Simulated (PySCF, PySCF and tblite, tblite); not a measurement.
**C5H7NS: a path driven as rotation about a bond, and NMR exchange**

Aim: the barrier and rate of rotation about a bond in C5H7NS (`C#CC(=S)N(C)C`), and what it does to NMR lines.

Programs: PySCF 2.14.0 with density-fitted response routines of our own, and tblite 0.8.0. All values are computed, except where a source is named. Atoms count from 0 throughout.

## (1) The starting structure

14 atoms, charge 0, multiplicity 1; geometry from: force field or distance geometry start.

Bonds of the start (Å): C0–C1 1.22, C0–H7 1.06, C1–C2 1.43, C2–N4 1.41, C2–S3 1.69, C5–H10 1.09, C5–H8 1.09, C5–H9 1.10, C6–H11 1.10, C6–H12 1.10, C6–H13 1.09, N4–C5 1.47, N4–C6 1.45.

## (2) GFN2-xTB relaxation, start minimum

Job settings and geometry (Å):

```
{"job": {"xc": "GFN2-xTB", "basis": "xTB", "kind": "relax"}, "charge": 0, "multiplicity": 1}
C      3.065200     0.125900    -0.062500
C      1.923100     0.173100    -0.484400
C      0.577900     0.211600    -0.974300
S      0.487800     0.374000    -2.651900
N     -0.503400     0.129100    -0.075300
C     -1.887500    -0.012100    -0.541300
C     -0.285100    -0.170600     1.323400
H      4.066600     0.100600     0.297400
H     -2.044600     0.455500    -1.508300
H     -2.557700     0.460900     0.188800
H     -2.119000    -1.079800    -0.612000
H     -1.071400     0.298900     1.928400
H     -0.336600    -1.257500     1.469100
H      0.684000     0.189800     1.680600
```

Run with:

```
$ OMP_NUM_THREADS=1 python ens_run.py task.json out
```

This one command runs the whole study; its stages follow in the order run.

Log:

```text
step      E/eV     max force
  0    -554.06070    2.177
  1    -554.13794    2.211
  2    -554.15614    2.419
  3    -554.21888    0.533
  4    -554.24333    0.498
  5    -554.26301    0.407
  6    -554.27458    0.274
  7    -554.28205    0.193
  8    -554.28580    0.139
  9    -554.28800    0.125
 10    -554.29001    0.125
 11    -554.29258    0.170
 12    -554.29528    0.188
 13    -554.29762    0.145
 14    -554.29928    0.099
 15    -554.30048    0.098
 16    -554.30140    0.066
 17    -554.30197    0.055
 18    -554.30229    0.040
 19    -554.30255    0.045
 20    -554.30285    0.049
 21    -554.30319    0.051
 22    -554.30348    0.038
 23    -554.30374    0.052
 24    -554.30403    0.057
 25    -554.30441    0.068
 26    -554.30485    0.063
 27    -554.30528    0.056
 28    -554.30567    0.058
 29    -554.30604    0.050
 30    -554.30639    0.052
 31    -554.30665    0.039
 32    -554.30683    0.034
 33    -554.30702    0.037
 34    -554.30729    0.053
 35    -554.30760    0.055
 36    -554.30788    0.042
 37    -554.30810    0.037
 38    -554.30833    0.048
 39    -554.30866    0.061
 40    -554.30909    0.061
 41    -554.30960    0.057
 42    -554.31019    0.076
 43    -554.31088    0.084
 44    -554.31157    0.080
 45    -554.31204    0.044
 46    -554.31229    0.037
 47    -554.31250    0.042
 48    -554.31284    0.074
 49    -554.31340    0.103
 50    -554.31411    0.105
 51    -554.31486    0.064
 52    -554.31536    0.047
 53    -554.31566    0.058
 54    -554.31601    0.060
 55    -554.31631    0.038
 56    -554.31644    0.029
 57    -554.31656    0.032
 58    -554.31673    0.043
 59    -554.31714    0.064
 60    -554.31752    0.056
 61    -554.31791    0.056
 62    -554.31826    0.059
 63    -554.31871    0.068
 64    -554.31921    0.126
 65    -554.31952    0.136
 66    -554.31978    0.062
 67    -554.31990    0.033
 68    -554.32002    0.075
 69    -554.32011    0.035
 70    -554.32018    0.019
 71    -554.32023    0.010
 72    -554.32024    0.009
 73    -554.32026    0.008
 74    -554.32027    0.009
 75    -554.32028    0.007
 76    -554.32028    0.005
 77    -554.32028    0.004
 78    -554.32029    0.003
```

The energy fell by 0.260 eV, and the atoms moved 0.26 Å (root mean square).

## (3) Relaxed scan, rotation

Job settings and geometry (Å):

```
{"job": {"xc": "GFN2-xTB", "basis": "xTB", "coordinate": [["t", [1, 2, 4, 5], 0.25], ["t", [1, 2, 4, 6], 0.25], ["t", [3, 2, 4, 5], 0.25], ["t", [3, 2, 4, 6], 0.25]], "kind": "drive"}, "charge": 0, "multiplicity": 1}
C      3.033481     0.270363    -0.084177
C      1.870377     0.226521    -0.388160
C      0.557854     0.215008    -0.912943
S      0.406566     0.506422    -2.537283
N     -0.470995    -0.023913    -0.086520
C     -1.830096    -0.038232    -0.555806
C     -0.298081    -0.283027     1.319051
H      4.043356     0.304368     0.198928
H     -1.840846     0.178119    -1.622751
H     -2.417548     0.716450    -0.027612
H     -2.279239    -1.018849    -0.381556
H     -0.833969     0.467283     1.907209
H     -0.699452    -1.268886     1.570253
H      0.757915    -0.252099     1.579201
```

Log:

```text
point  coordinate     E/eV
  0    103.800     -554.28394
  1    118.100     -554.17040
  2    132.600     -553.98543
  3    147.500     -553.76041
  4    163.300     -553.56480
  5    179.500     -553.48158
  6    195.700     -553.55694
  7    211.400     -553.74689
  8    226.400     -553.97309
  9    240.900     -554.16076
 10    255.200     -554.27839
 11    269.500     -554.31653
```

Hardware: 1 thread of Intel Xeon Platinum 8488C, shared host.

The highest point is number 5, 18.5 kcal/mol above the first.

## (4) Nudged elastic band, leg 1

Changed since step 3:

```diff
@@ -1,2 +1,2 @@
-{"job": {"xc": "GFN2-xTB", "basis": "xTB", "coordinate": [["t", [1, 2, 4, 5], 0.25], ["t", [1, 2, 4, 6], 0.25], ["t", [3, 2, 4, 5], 0.25], ["t", [3, 2, 4, 6], 0.25]], "kind": "drive"}, "charge": 0, "multiplicity": 1}
+{"job": {"xc": "GFN2-xTB", "basis": "xTB", "kind": "neb"}, "charge": 0, "multiplicity": 1}
 C      3.033481     0.270363    -0.084177
```

Log:

```text
image   E - E0 / eV
  0       0.0000
  1       0.1461
  2       0.5389
  3       0.8382
  4       0.5101
  5       0.1183
  6      -0.0000
```

The highest point is number 3, 19.3 kcal/mol above the first.

## (5) Saddle search, leg 1

Job settings and geometry (Å):

```
{"job": {"xc": "GFN2-xTB", "basis": "xTB", "kind": "saddle"}, "charge": 0, "multiplicity": 1}
C      3.033771    -0.199799    -0.893310
C      1.909599     0.163724    -0.657893
C      0.618259     0.640019    -0.387714
S      0.232548     2.199508    -0.716280
N     -0.269863    -0.308035     0.176988
C     -1.392039    -0.584039    -0.704220
C     -0.700585     0.089107     1.506699
H      4.012265    -0.525144    -1.092217
H     -1.012575    -0.862798    -1.686589
H     -2.065216     0.277379    -0.813609
H     -1.950178    -1.423449    -0.292174
H     -1.293816     1.013742     1.500317
H     -1.300454    -0.716724     1.926386
H      0.178286     0.236509     2.133617
```

Log:

```text
step      E/eV     max force
  0    -553.48210   0.0191
  1    -553.48289   0.0507
  2    -553.48289   0.0127
  3    -553.48298   0.0199
  4    -553.48300   0.0017
lowest wavenumbers (cm-1): -128.9 117.5 155.1 192.4 205.7 231.3
```

Hardware: 1 thread of Intel Xeon Platinum 8488C, shared host.

Point group Cs; 1 imaginary mode, 129i cm⁻¹, carried by C5, C6, S3, C1. Steps downhill from it reached both ends.

## (6) Saddle search, other pyramid

Job settings and geometry (Å):

```
{"job": {"xc": "GFN2-xTB", "basis": "xTB", "kind": "saddle"}, "charge": 0, "multiplicity": 1}
C      3.040305    -0.186604    -0.895793
C      1.914038     0.162057    -0.647221
C      0.619552     0.631843    -0.382023
S      0.229691     2.187778    -0.723500
N     -0.271632    -0.315466     0.179062
C      0.180926    -0.764148     1.485159
C     -0.511841    -1.424104    -0.729353
H      4.018977    -0.502733    -1.107882
H      0.309573     0.103233     2.131716
H      1.128811    -1.317442     1.436933
H     -0.587110    -1.408586     1.909606
H      0.392357    -2.018623    -0.919048
H     -1.274895    -2.065249    -0.291092
H     -0.882695    -1.031553    -1.675594
```

Log:

```text
step      E/eV     max force
  0    -553.40770   0.5561
  1    -553.43900   0.0685
  2    -553.43925   0.0075
  3    -553.43925   0.0066
  4    -553.43926   0.0010
lowest wavenumbers (cm-1): -121.7 108.7 148.8 194.8 206.9 231.9
```

Hardware: 1 thread of Intel Xeon Platinum 8488C, shared host.

Point group Cs; 1 imaginary mode, 122i cm⁻¹, carried by C5, C6, S3, C1. Steps downhill from it reached both ends.

## (7) Shieldings, start: CAM-B3LYP/pcSseg-1

Job settings and geometry (Å):

```
{"job": {"kind": "nmr", "xc": "CAM-B3LYP", "basis": "pcSseg-1", "pop": false}, "charge": 0, "multiplicity": 1}
C      3.033481     0.270363    -0.084177
C      1.870377     0.226521    -0.388160
C      0.557854     0.215008    -0.912943
S      0.406566     0.506422    -2.537283
N     -0.470995    -0.023913    -0.086520
C     -1.830096    -0.038232    -0.555806
C     -0.298081    -0.283027     1.319051
H      4.043356     0.304368     0.198928
H     -1.840846     0.178119    -1.622751
H     -2.417548     0.716450    -0.027612
H     -2.279239    -1.018849    -0.381556
H     -0.833969     0.467283     1.907209
H     -0.699452    -1.268886     1.570253
H      0.757915    -0.252099     1.579201
```

Log:

```text
coarse grid: 12456 points
cycle   1  E = -647.2882297542  dE =  1.241e+00  |g| = 5.289e-01  |ddm| = 3.524e+00
cycle   2  E = -647.2002340929  dE =  8.800e-02  |g| = 8.455e-01  |ddm| = 1.878e+00
cycle   3  E = -647.3750255959  dE = -1.748e-01  |g| = 8.780e-02  |ddm| = 1.127e+00
cycle   4  E = -647.3764228639  dE = -1.397e-03  |g| = 5.445e-02  |ddm| = 1.320e-01
cycle   5  E = -647.3770410669  dE = -6.182e-04  |g| = 1.880e-02  |ddm| = 5.144e-02
cycle   6  E = -647.3771256309  dE = -8.456e-05  |g| = 4.912e-03  |ddm| = 2.350e-02
cycle   7  E = -647.3771328855  dE = -7.255e-06  |g| = 2.564e-03  |ddm| = 8.168e-03
final grid: 116384 points
cycle   8  E = -647.4341349224  dE = -2.369e-05  |g| = 5.272e-03  |ddm| = 2.696e-02
cycle   9  E = -647.4341302599  dE =  4.663e-06  |g| = 7.221e-03  |ddm| = 9.758e-03
cycle  10  E = -647.4341415906  dE = -1.133e-05  |g| = 7.070e-04  |ddm| = 6.085e-03
cycle  11  E = -647.4341417063  dE = -1.156e-07  |g| = 2.470e-04  |ddm| = 7.694e-04
cycle  12  E = -647.4341417222  dE = -1.590e-08  |g| = 1.087e-04  |ddm| = 4.525e-04
cycle  13  E = -647.4341417254  dE = -3.222e-09  |g| = 5.498e-05  |ddm| = 1.619e-04
cycle  14  E = -647.4341417263  dE = -9.109e-10  |g| = 1.858e-05  |ddm| = 1.059e-04
converged SCF energy = -647.4341417263

GIAO shielding tensors (ppm)
atom      isotropic    diamagn.    paramagn.     s11        s22        s33       span
  0 C       81.021     258.101    -177.081     20.813     46.714    175.536    154.723
  1 C      105.463     255.579    -150.116    -11.204     11.021    316.571    327.775
  2 C      -12.475     250.268    -262.744   -166.928     22.212    107.290    274.218
  3 S       37.649    1055.704   -1018.055   -515.837     39.297    589.487   1105.323
  4 N      104.291     330.014    -225.723    -47.164    172.595    187.441    234.606
  5 C      147.115     243.575     -96.460    121.563    139.512    180.271     58.708
  6 C      142.707     245.638    -102.931    122.193    123.221    182.708     60.515
  7 H       27.911      33.394      -5.483     24.149     24.764     34.819     10.670
  8 H       25.616      28.547      -2.931     18.850     28.182     29.817     10.966
  9 H       29.303      28.776       0.527     24.749     27.352     35.807     11.058
 10 H       29.294      28.743       0.550     24.760     27.304     35.818     11.058
 11 H       28.870      29.782      -0.912     25.152     26.514     34.942      9.790
 12 H       28.870      29.764      -0.893     25.135     26.524     34.951      9.815
 13 H       27.226      30.209      -2.983     21.846     28.982     30.850      9.003
```

It took 23 s on 1 thread of Intel Xeon Platinum 8488C, shared host; peak memory 0.77 GiB.

In short: HOMO -7.28 eV, LUMO -0.60 eV; dipole 4.68 D.

## (8) Shieldings, saddle of leg 1: CAM-B3LYP/pcSseg-1

Job settings and geometry (Å):

```
{"job": {"kind": "nmr", "xc": "CAM-B3LYP", "basis": "pcSseg-1", "pop": false}, "charge": 0, "multiplicity": 1}
C      3.040305    -0.186604    -0.895793
C      1.914038     0.162057    -0.647221
C      0.619552     0.631843    -0.382023
S      0.229691     2.187778    -0.723500
N     -0.271632    -0.315466     0.179062
C     -1.394490    -0.579299    -0.705018
C     -0.701754     0.080623     1.509514
H      4.018977    -0.502733    -1.107882
H     -1.013631    -0.905086    -1.672357
H     -2.033539     0.302281    -0.851234
H     -1.988350    -1.382528    -0.272021
H     -1.295882     1.004741     1.503991
H     -1.300768    -0.726080     1.928804
H      0.177483     0.228473     2.135679
```

Log:

```text
coarse grid: 12456 points
cycle   1  E = -647.2695836324  dE =  1.134e+00  |g| = 4.984e-01  |ddm| = 3.551e+00
cycle   2  E = -647.2176210443  dE =  5.196e-02  |g| = 7.302e-01  |ddm| = 1.378e+00
cycle   3  E = -647.3408600339  dE = -1.232e-01  |g| = 9.340e-02  |ddm| = 8.411e-01
cycle   4  E = -647.3422839438  dE = -1.424e-03  |g| = 6.260e-02  |ddm| = 1.510e-01
cycle   5  E = -647.3431702043  dE = -8.863e-04  |g| = 1.628e-02  |ddm| = 6.276e-02
cycle   6  E = -647.3432366957  dE = -6.649e-05  |g| = 5.502e-03  |ddm| = 2.552e-02
cycle   7  E = -647.3432469756  dE = -1.028e-05  |g| = 2.318e-03  |ddm| = 8.953e-03
cycle   8  E = -647.3432486799  dE = -1.704e-06  |g| = 8.784e-04  |ddm| = 4.436e-03
final grid: 116384 points
cycle   9  E = -647.4008241459  dE = -2.467e-05  |g| = 3.813e-03  |ddm| = 3.305e-02
cycle  10  E = -647.4008234135  dE =  7.325e-07  |g| = 4.168e-03  |ddm| = 8.688e-03
cycle  11  E = -647.4008278145  dE = -4.401e-06  |g| = 9.335e-04  |ddm| = 5.379e-03
cycle  12  E = -647.4008280136  dE = -1.992e-07  |g| = 2.413e-04  |ddm| = 1.074e-03
cycle  13  E = -647.4008280262  dE = -1.254e-08  |g| = 1.175e-04  |ddm| = 3.292e-04
cycle  14  E = -647.4008280298  dE = -3.604e-09  |g| = 3.337e-05  |ddm| = 1.327e-04
cycle  15  E = -647.4008280302  dE = -4.584e-10  |g| = 1.337e-05  |ddm| = 5.942e-05
converged SCF energy = -647.4008280302

GIAO shielding tensors (ppm)
atom      isotropic    diamagn.    paramagn.     s11        s22        s33       span
  0 C       89.054     257.097    -168.043     19.340     59.700    188.122    168.782
  1 C       93.565     253.058    -159.493    -16.423     -4.909    302.027    318.450
  2 C      -81.285     255.685    -336.970   -304.975    -45.016    106.135    411.109
  3 S     -694.233    1056.006   -1750.240  -2020.291   -797.368    734.959   2755.249
  4 N      182.615     325.503    -142.888     96.214    207.334    244.299    148.085
  5 C      135.136     245.063    -109.926    102.077    122.970    180.362     78.285
  6 C      135.136     245.062    -109.927    102.068    122.977    180.362     78.293
  7 H       28.074      33.029      -4.955     23.817     24.923     35.483     11.666
  8 H       29.307      29.736      -0.429     24.568     27.583     35.770     11.203
  9 H       28.958      29.668      -0.710     25.005     28.173     33.696      8.691
 10 H       29.200      29.855      -0.655     25.743     27.017     34.840      9.097
 11 H       28.956      29.667      -0.711     25.001     28.174     33.693      8.692
 12 H       29.199      29.854      -0.655     25.744     27.016     34.837      9.093
 13 H       29.306      29.734      -0.428     24.564     27.583     35.771     11.206
```

It took 24 s on 1 thread of Intel Xeon Platinum 8488C, shared host; peak memory 0.86 GiB.

In short: HOMO -7.95 eV, LUMO -1.83 eV; dipole 1.62 D.

## (9) Single-point energy: CAM-B3LYP/pcSseg-1

Job settings and geometry (Å):

```
{"job": {"kind": "sp", "xc": "CAM-B3LYP", "basis": "pcSseg-1", "pop": false}, "charge": 0, "multiplicity": 1}
C      3.086647    -0.166548    -0.916237
C      1.964892     0.201209    -0.674780
C      0.649531     0.611345    -0.385342
S      0.173500     2.139489    -0.691736
N     -0.257034    -0.323543     0.176955
C      0.170662    -0.766939     1.491515
C     -0.523540    -1.427977    -0.726809
H      4.070397    -0.461589    -1.136178
H      0.331011     0.105257     2.123937
H      1.094662    -1.363374     1.464434
H     -0.627623    -1.369557     1.922682
H      0.356003    -2.066710    -0.896114
H     -1.322688    -2.031546    -0.298591
H     -0.860364    -1.029114    -1.682765
```

Log:

```text
coarse grid: 12456 points
cycle   1  E = -647.2660776761  dE =  1.137e+00  |g| = 5.076e-01  |ddm| = 3.541e+00
cycle   2  E = -647.2128734036  dE =  5.320e-02  |g| = 7.420e-01  |ddm| = 1.359e+00
cycle   3  E = -647.3405073604  dE = -1.276e-01  |g| = 9.041e-02  |ddm| = 8.026e-01
cycle   4  E = -647.3418553649  dE = -1.348e-03  |g| = 6.189e-02  |ddm| = 1.264e-01
cycle   5  E = -647.3427218377  dE = -8.665e-04  |g| = 1.751e-02  |ddm| = 6.487e-02
cycle   6  E = -647.3428019616  dE = -8.012e-05  |g| = 5.114e-03  |ddm| = 2.892e-02
cycle   7  E = -647.3428114224  dE = -9.461e-06  |g| = 2.366e-03  |ddm| = 9.282e-03
final grid: 116384 points
cycle   8  E = -647.4004501943  dE = -2.396e-05  |g| = 4.940e-03  |ddm| = 2.513e-02
cycle   9  E = -647.4004473538  dE =  2.841e-06  |g| = 6.127e-03  |ddm| = 1.261e-02
cycle  10  E = -647.4004565841  dE = -9.230e-06  |g| = 7.358e-04  |ddm| = 7.924e-03
cycle  11  E = -647.4004567151  dE = -1.310e-07  |g| = 2.845e-04  |ddm| = 8.807e-04
cycle  12  E = -647.4004567368  dE = -2.166e-08  |g| = 1.491e-04  |ddm| = 4.675e-04
cycle  13  E = -647.4004567438  dE = -7.046e-09  |g| = 5.112e-05  |ddm| = 1.822e-04
cycle  14  E = -647.4004567451  dE = -1.291e-09  |g| = 1.874e-05  |ddm| = 1.214e-04
cycle  15  E = -647.4004567453  dE = -2.077e-10  |g| = 6.867e-06  |ddm| = 5.783e-05
converged SCF energy = -647.4004567453
```

Run time: 12 s. Hardware: 1 thread of Intel Xeon Platinum 8488C, shared host; peak memory 0.67 GiB.

This run: HOMO -7.78 eV, LUMO -1.74 eV; dipole 3.11 D.

## (10) Barriers, rates and exchange

Job settings and geometry (Å):

```
{"job": {"smiles": "C#CC(=S)N(C)C", "charge": 0, "mult": 1, "motion": "rotation", "what": "amide", "atoms": [2, 4], "drives": [{"terms": [["t", [1, 2, 4, 5], 0.25], ["t", [1, 2, 4, 6], 0.25], ["t", [3, 2, 4, 5], 0.25], ["t", [3, 2, 4, 6], 0.25]], "by": 180, "n": 12}], "flip": [2, 4], "study": "path", "level": {"kind": "nmr", "xc": "CAM-B3LYP", "basis": "pcSseg-1"}, "fields": [250, 400, 800], "first": 0, "seed": 729, "kind": "path"}, "charge": 0, "multiplicity": 1}
C      3.033481     0.270363    -0.084177
C      1.870377     0.226521    -0.388160
C      0.557854     0.215008    -0.912943
S      0.406566     0.506422    -2.537283
N     -0.470995    -0.023913    -0.086520
C     -1.830096    -0.038232    -0.555806
C     -0.298081    -0.283027     1.319051
H      4.043356     0.304368     0.198928
H     -1.840846     0.178119    -1.622751
H     -2.417548     0.716450    -0.027612
H     -2.279239    -1.018849    -0.381556
H     -0.833969     0.467283     1.907209
H     -0.699452    -1.268886     1.570253
H      0.757915    -0.252099     1.579201
```

Log:

```text
stationary points (kcal/mol above the start)
  n  kind          group   xTB      DFT    lowest mode
  0  minimum      Cs       0.00     0.00      75.7
  1  saddle       Cs      19.31    20.81    -128.9
  2  saddle       Cs      20.32    20.96    -121.7
  3  minimum      Cs      -0.00     0.00      75.2

GFN2-xTB energies: T/K, barrier G, reaction G (kcal/mol), k forward, k back (1/s)
 150.00    19.24    -0.01   6.18e-16   6.04e-16
 200.00    19.37    -0.01   6.32e-09   6.21e-09
 250.00    19.52    -0.01   0.000107   0.000106
 298.15    19.67    -0.01     0.0597     0.0589
 350.00    19.84    -0.01       7.93       7.84
 400.00    20.01    -0.01        271        268
 500.00    20.35    -0.01   3.93e+04    3.9e+04

CAM-B3LYP/pcSseg-1 + D3(BJ) energies: T/K, barrier G, reaction G (kcal/mol), k forward, k back (1/s)
 150.00    20.72    -0.01   7.82e-18   7.67e-18
 200.00    20.85    -0.01   2.69e-10   2.64e-10
 250.00    20.98    -0.01   9.19e-06   9.07e-06
 298.15    21.11    -0.01    0.00795    0.00786
 350.00    21.26    -0.01       1.47       1.45
 400.00    21.41    -0.01       63.2       62.6
 500.00    21.72    -0.01   1.26e+04   1.25e+04
```

Barriers by level (kcal/mol; entropies in cal/(mol K)). Zero-point and thermal terms come from xTB in every row. ΔG‡ leaves symmetry out; the rate counts equivalent paths (a factor of 2) and all 2 saddles; effective ΔG‡, where given, is the barrier that would give that rate by Eyring's equation alone:

```
                      level    ΔE‡  with zero-point    ΔH‡   ΔS‡  ΔG‡ (298 K)  ΔE of reaction  k at 298 K (1/s)  effective ΔG‡
                   GFN2-xTB  19.31            18.96  18.34  -4.5        19.67            0.00              0.06          19.12
CAM-B3LYP/pcSseg-1 + D3(BJ)  20.96            20.47  19.91  -4.0        21.11            0.00             0.008          20.32
```

Sites that the driver pairs across this motion, and where their lines would merge (no couplings; faster rotations or exchange between molecules can average them sooner):

```
nucleus                    sites: shielding (ppm)  proton frequency (MHz)  spread (Hz)  coalescence (K)  lines at 298 K
    13C                      C5: 147.1; C6: 142.7                     250          277              438               2
    13C                      C5: 147.1; C6: 142.7                     400          444              446               2
    13C                      C5: 147.1; C6: 142.7                     800          887              460               2
     1H  H8, H9, H10: 28.07; H11, H12, H13: 28.32                     250           63              412               2
     1H  H8, H9, H10: 28.07; H11, H12, H13: 28.32                     400          100              420               2
     1H  H8, H9, H10: 28.07; H11, H12, H13: 28.32                     800          201              432               2
```

## (11) Results

| quantity | value |
| --- | --- |
| barrier (CAM-B3LYP/pcSseg-1 + D3(BJ)) | ΔE‡ 21.0, ΔG‡(298 K) 21.1 kcal/mol |
| barrier (GFN2-xTB) | ΔE‡ 19.3 kcal/mol |
| rate at 298 K | 0.008 s⁻¹ |
| end of the path | the start, renumbered or mirrored |
| coalescence of 13C C5 | 460 K at 800 MHz |

What this shows: The barrier is 21.0 kcal/mol at the DFT level (xTB: 19.3); with thermal terms and the count of paths the DFT value gives a rate of 0.008 s⁻¹ at 298 K. An error of 1.4 kcal/mol changes that rate tenfold. The 13C lines of C5 and its partners, 887 Hz apart at 800 MHz, merge at 460 K, so by this path alone the exchange at 298 K is slow for them; other paths were not followed.
